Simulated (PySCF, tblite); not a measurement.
**C4H8FGa: geometry, infrared bands and NMR shifts**

What infrared bands and NMR shifts should C4H8FGa (`[CH3][Ga]([CH3])/[CH]=C/F`) show?

The runs use tblite 0.8.0 and PySCF 2.14.0, with density-fitted response routines of our own; the level of theory stands in each step. All values are computed, except where a source is named. Atoms are numbered from 0 throughout.

## (1) Starting geometry

14 atoms, charge 0, multiplicity 1; geometry from: force field or distance geometry start.

Bonds of the start (Å): C0–Ga1 1.97, Ga1–C2 2.06, Ga1–C3 2.13, C3–C4 1.35, C4–F5 1.37, C0–H6 1.10, C0–H7 1.13, C0–H8 1.11, C2–H9 1.11, C2–H10 1.10, C2–H11 1.12, C3–H12 1.07, C4–H13 1.09.

## (2) Relaxing the molecule with GFN2-xTB

Job settings and geometry (Å):

```
{"job": {"kind": "relax", "xc": "GFN2-xTB", "basis": "xTB"}, "charge": 0, "multiplicity": 1}
C     -1.095500     1.914600     0.242200
Ga    -0.507400     0.181600     0.972000
C     -1.465300    -1.571200     0.486500
C      1.343800    -0.046400    -0.051700
C      2.410900    -0.456100     0.669000
F      3.625700    -0.624700     0.066200
H     -2.056300     2.411100     0.432100
H     -0.204800     2.487600     0.628700
H     -0.941100     1.872500    -0.859100
H     -2.201000    -1.984900     1.210800
H     -0.695500    -2.337900     0.314700
H     -1.970300    -1.337200    -0.487800
H      1.425100     0.146900    -1.102200
H      2.331000    -0.656400     1.736600
```

On the command line:

```bash
> OMP_NUM_THREADS=1 python probes_run.py task.json out
```

The driver reads the jobs from task.json and runs them one after another.

The program printed:

```text
step      E/eV     max force
  0    -502.16530    2.399
  1    -502.32602    1.837
  2    -502.45387    1.246
  3    -502.55201    0.869
  4    -502.60813    0.726
  5    -502.65303    0.531
  6    -502.68421    0.529
  7    -502.71342    0.651
  8    -502.74041    0.460
  9    -502.76689    0.469
 10    -502.79675    0.491
 11    -502.83165    0.566
 12    -502.85888    0.536
 13    -502.87422    0.347
 14    -502.88592    0.356
 15    -502.89844    0.349
 16    -502.91261    0.427
 17    -502.92982    0.459
 18    -502.94866    0.395
 19    -502.96644    0.376
 20    -502.97980    0.277
 21    -502.98902    0.259
 22    -502.99689    0.248
 23    -503.00242    0.183
 24    -503.00567    0.145
 25    -503.00822    0.123
 26    -503.01113    0.210
 27    -503.01450    0.242
 28    -503.01861    0.185
 29    -503.02381    0.161
 30    -503.02950    0.223
 31    -503.03693    0.259
 32    -503.04512    0.287
 33    -503.05157    0.209
 34    -503.05691    0.218
 35    -503.06157    0.194
 36    -503.06659    0.175
 37    -503.07057    0.162
 38    -503.07326    0.136
 39    -503.07503    0.086
 40    -503.07595    0.073
 41    -503.07654    0.064
 42    -503.07710    0.081
 43    -503.07756    0.048
 44    -503.07788    0.045
 45    -503.07812    0.051
 46    -503.07838    0.047
 47    -503.07865    0.049
 48    -503.07888    0.049
 49    -503.07906    0.037
 50    -503.07926    0.037
 51    -503.07948    0.037
 52    -503.07967    0.033
 53    -503.07982    0.033
 54    -503.07999    0.035
 55    -503.08024    0.046
 56    -503.08061    0.048
 57    -503.08107    0.054
 58    -503.08164    0.055
 59    -503.08251    0.106
 60    -503.08408    0.168
 61    -503.08661    0.204
 62    -503.08969    0.176
 63    -503.09261    0.148
 64    -503.09474    0.129
 65    -503.09651    0.171
 66    -503.09313    0.429
 67    -503.10052    0.168
 68    -503.10303    0.156
 69    -503.10808    0.390
 70    -503.11163    0.154
 71    -503.11339    0.143
 72    -503.11485    0.247
 73    -503.11663    0.129
 74    -503.11813    0.090
 75    -503.12041    0.072
 76    -503.12115    0.080
 77    -503.12176    0.098
 78    -503.12282    0.100
 79    -503.12414    0.100
 80    -503.12556    0.166
 81    -503.12704    0.097
 82    -503.12809    0.084
 83    -503.12863    0.069
 84    -503.12919    0.052
 85    -503.12967    0.063
 86    -503.13008    0.052
 87    -503.13040    0.052
 88    -503.13071    0.053
 89    -503.13117    0.074
 90    -503.13203    0.117
 91    -503.13370    0.218
 92    -503.13663    0.213
 93    -503.13907    0.422
 94    -503.14399    0.295
 95    -503.14648    0.110
 96    -503.14820    0.135
 97    -503.14915    0.098
 98    -503.15011    0.088
 99    -503.15072    0.069
100    -503.15115    0.052
101    -503.15127    0.130
102    -503.15147    0.031
103    -503.15160    0.025
104    -503.15174    0.037
105    -503.15194    0.050
106    -503.15215    0.049
107    -503.15236    0.038
108    -503.15248    0.026
109    -503.15258    0.028
110    -503.15272    0.033
111    -503.15293    0.038
112    -503.15324    0.055
113    -503.15359    0.059
114    -503.15388    0.052
115    -503.15404    0.045
116    -503.15404    0.041
117    -503.15416    0.014
118    -503.15419    0.012
119    -503.15423    0.011
120    -503.15426    0.010
121    -503.15429    0.012
122    -503.15432    0.011
123    -503.15435    0.013
124    -503.15437    0.009
```

Step by step: (not every step is listed)

```csv
step,energy from step 0 (eV),largest force (eV/Å)
0,0.0000,2.3988
1,-0.1607,1.8367
2,-0.2886,1.2460
3,-0.3867,0.8688
4,-0.4428,0.7265
5,-0.4877,0.5313
6,-0.5189,0.5293
7,-0.5481,0.6509
8,-0.5751,0.4604
19,-0.8011,0.3762
30,-0.8642,0.2232
41,-0.9112,0.0641
52,-0.9144,0.0333
63,-0.9273,0.1476
74,-0.9528,0.0898
85,-0.9644,0.0630
96,-0.9829,0.1350
107,-0.9871,0.0376
118,-0.9889,0.0124
119,-0.9889,0.0114
120,-0.9890,0.0100
121,-0.9890,0.0117
122,-0.9890,0.0110
123,-0.9891,0.0134
124,-0.9891,0.0088
```

Distances of close pairs at the start and the end, largest changes first:

```csv
bond,before (Å),after (Å),change (Å)
Ga1–C3,2.128,2.028,-0.100
C0–Ga1,1.970,2.041,+0.070
C0–H7,1.127,1.094,-0.033
C3–C4,1.351,1.322,-0.030
C2–H11,1.122,1.094,-0.028
C0–H8,1.113,1.094,-0.019
C2–H9,1.112,1.094,-0.018
C3–H12,1.071,1.089,+0.017
```

The end geometry stands in the next job.

## (3) Infrared spectrum with GFN2-xTB

Job settings and geometry (Å):

```
{"job": {"kind": "ir", "xc": "GFN2-xTB", "basis": "xTB"}, "charge": 0, "multiplicity": 1}
C     -1.263018     2.018857    -0.051300
Ga    -0.334592     0.231105     0.273885
C     -1.346458    -1.480037     0.731633
C      1.686972     0.212486     0.119733
C      2.351833    -0.907555     0.343670
F      3.699599    -0.995552     0.260322
H     -2.325442     1.968474     0.202833
H     -0.808498     2.814567     0.546269
H     -1.183043     2.316204    -1.101311
H     -1.817808    -1.393605     1.715078
H     -0.706866    -2.365421     0.740403
H     -2.148307    -1.646142     0.006125
H      2.270173     1.093784    -0.141110
H      1.924778    -1.867639     0.611630
```

The program printed:

```text
mode    cm-1     km/mol
  1     -56.7      0.02
  2      27.7      0.03
  3      54.2      0.49
  4      73.7      1.60
  5     107.4      2.12
  6     118.4      1.73
  7     181.3      7.41
  8     183.9      1.75
  9     311.2     24.20
 10     468.3     26.86
 11     519.4     66.52
 12     566.2      0.90
 13     579.0     26.72
 14     613.1    129.01
 15     631.6     72.18
 16     654.1    173.62
 17     691.3     18.07
 18     982.3     27.08
 19    1013.9    197.37
 20    1132.6     15.10
 21    1251.1      1.98
 22    1262.5      2.38
 23    1269.8      0.52
 24    1438.1      0.48
 25    1440.2      0.29
 26    1446.3      1.71
 27    1450.7      1.38
 28    1627.9    242.25
 29    2933.7      3.32
 30    2935.1     12.02
 31    2936.0     45.04
 32    2941.1      0.97
 33    2943.6     42.88
 34    2954.9     33.12
 35    2975.2     32.68
 36    3017.1     29.09
```

The strongest bands and the atoms that carry them (share of the mass-weighted mode):

```csv
cm⁻¹,km/mol,atoms
519,66.5,"C0 32 %, C2 29 %, Ga1 24 %"
613,129.0,"H9 25 %, H11 19 %, H8 17 %, H7 12 %"
632,72.2,"C3 42 %, H12 21 %"
654,173.6,"H6 25 %, H10 21 %, C0 11 %, H7 11 %"
1014,197.4,"C4 41 %, F5 38 %, C3 12 %"
1628,242.2,"C4 52 %, C3 44 %"
2936,45.0,"H9 39 %, H7 37 %"
2944,42.9,"H6 43 %, H7 18 %, H9 11 %, H11 11 %"
```

## (4) Nuclear shieldings: PBE0/pcSseg-1

Settings changed since step 3:

```diff
@@ -1,2 +1,2 @@
-{"job": {"kind": "ir", "xc": "GFN2-xTB", "basis": "xTB"}, "charge": 0, "multiplicity": 1}
+{"job": {"kind": "nmr", "xc": "PBE0", "basis": "pcSseg-1"}, "charge": 0, "multiplicity": 1}
 C     -1.263018     2.018857    -0.051300
```

Level: GIAO PBE0/pcSseg-1 NMR shielding, non-relativistic, gas phase.

The program printed:

```text
coarse grid: 53216 points
cycle   1  E = -2180.9913529525  dE = -2.636e-01  |g| = 1.128e+00  |ddm| = 3.361e+00
cycle   2  E = -2180.8907811000  dE =  1.006e-01  |g| = 1.377e+00  |ddm| = 1.364e+00
cycle   3  E = -2181.1395855143  dE = -2.488e-01  |g| = 9.400e-02  |ddm| = 8.530e-01
cycle   4  E = -2181.1405460798  dE = -9.606e-04  |g| = 5.366e-02  |ddm| = 8.423e-02
cycle   5  E = -2181.1411512605  dE = -6.052e-04  |g| = 8.650e-03  |ddm| = 3.780e-02
cycle   6  E = -2181.1411630913  dE = -1.183e-05  |g| = 3.385e-03  |ddm| = 8.663e-03
cycle   7  E = -2181.1411656115  dE = -2.520e-06  |g| = 1.241e-03  |ddm| = 3.193e-03
final grid: 112704 points
cycle   8  E = -2181.1411355399  dE =  5.951e-07  |g| = 2.132e-03  |ddm| = 2.684e-03
cycle   9  E = -2181.1411335136  dE =  2.026e-06  |g| = 3.717e-03  |ddm| = 4.242e-03
cycle  10  E = -2181.1411364652  dE = -2.952e-06  |g| = 1.590e-04  |ddm| = 2.769e-03
cycle  11  E = -2181.1411364699  dE = -4.779e-09  |g| = 2.032e-05  |ddm| = 1.134e-04
cycle  12  E = -2181.1411364700  dE = -7.549e-11  |g| = 3.990e-06  |ddm| = 1.843e-05
converged SCF energy = -2181.1411364700

GIAO shielding tensors (ppm)
atom      isotropic    diamagn.    paramagn.     s11        s22        s33       span
  0 C      184.862     252.817     -67.955    168.426    190.543    195.618     27.192
  1 Ga    1117.341    2638.686   -1521.346    928.949   1154.868   1268.204    339.255
  2 C      187.693     253.573     -65.881    169.304    195.278    198.496     29.193
  3 C       66.214     261.385    -195.170    -24.844     60.977    162.510    187.355
  4 C       15.071     254.157    -239.086    -89.522     64.911     69.825    159.347
  5 F      236.380     469.619    -233.239    113.717    257.342    338.079    224.362
  6 H       31.058      30.002       1.056     26.031     29.064     38.081     12.050
  7 H       31.185      30.066       1.119     26.607     28.394     38.553     11.946
  8 H       31.295      30.516       0.779     27.027     28.093     38.765     11.739
  9 H       31.381      29.853       1.528     27.028     28.122     38.991     11.963
 10 H       31.038      31.630      -0.592     25.628     29.293     38.194     12.565
 11 H       31.280      30.546       0.734     26.678     28.458     38.705     12.027
 12 H       25.440      31.368      -5.928     23.790     24.312     28.219      4.429
 13 H       24.651      31.678      -7.026     20.098     24.327     29.530      9.432
```

Wall time 54 s (1 thread of Intel Xeon at 2.50GHz, shared host); peak memory 0.7 GiB.

Shifts follow as δ = σ(reference) − σ, with reference shieldings (ppm) from runs at the same level and on the same kind of geometry: 1H TMS 31.72, 13C TMS 186.9, 19F CFCl3 170.9. The references are single molecules in the gas phase, so shifts against H2O, NH3, PH3, H3PO4 or CFCl3 are not on the usual liquid scales and can be off by tens of ppm. Atoms listed in one row are averaged.

```csv
atoms,environment,σ (ppm),δ (ppm)
C4,alkene CH,15.1,171.9
C3,alkene CH,66.2,120.7
"C0, C2",methyl carbon bonded to Ga,186.3,0.6
H13,hydrogen on an alkene CH,24.65,7.07
H12,hydrogen on an alkene CH,25.44,6.28
"H6, H7, H8, H9, H10, H11",hydrogen on a methyl carbon bonded to Ga,31.21,0.51
Ga1,Ga bonded to 3 C,1117,–
F5,vinylic fluorine,236.4,-65.4
```

Charges from the same density, by scheme (e):

```csv
atoms,Mulliken,IAO,Hirshfeld,ESP fit
"C0, C2",-0.68,-0.72,-0.25,-0.87
Ga1,0.96,0.81,0.50,0.96
C3,-0.58,-0.49,-0.22,-0.78
C4,0.26,0.17,0.04,0.25
F5,-0.29,-0.28,-0.10,-0.18
```

Mayer bond orders: C0–Ga1 0.90, Ga1–C2 0.89, Ga1–C3 0.77, C3–C4 1.86, C4–F5 0.94.

## (5) Outcome

| quantity | value |
| --- | --- |
| strongest single infrared mode (GFN2-xTB) | 1628 cm⁻¹, 242 km/mol |
| zero-point energy (GFN2-xTB) | 62.5 kcal/mol |
| 13C shifts against TMS (PBE0/pcSseg-1, means over atoms taken as alike) | 171.9, 120.7, 0.6 ppm |
| 1H shifts against TMS (PBE0/pcSseg-1, means over atoms taken as alike) | 7.07, 6.28, 0.51 ppm |
| 19F shifts against CFCl3 (PBE0/pcSseg-1) | -65.4 ppm |
| shieldings of Ga (PBE0/pcSseg-1) | Ga1 1117.3 ppm |

Over 124 steps the energy fell by 0.989 eV; of the close pairs, Ga1–C3 changed most, 2.128 to 2.028 Å. The lowest mode is imaginary (57i cm⁻¹), so the xTB geometry is not a minimum. The strongest single mode, at 1628 cm⁻¹, moves mainly C4 and C3. GFN2-xTB is a fitted tight-binding method: band positions and strengths are rough. Its intensities can rank the bands wrongly. At PBE0/pcSseg-1: The widest tensor belongs to Ga1: span 339 ppm, with a paramagnetic part of -1521 ppm. Spin-orbit coupling is left out, which matters for shieldings and couplings at and beside the heavy atoms.
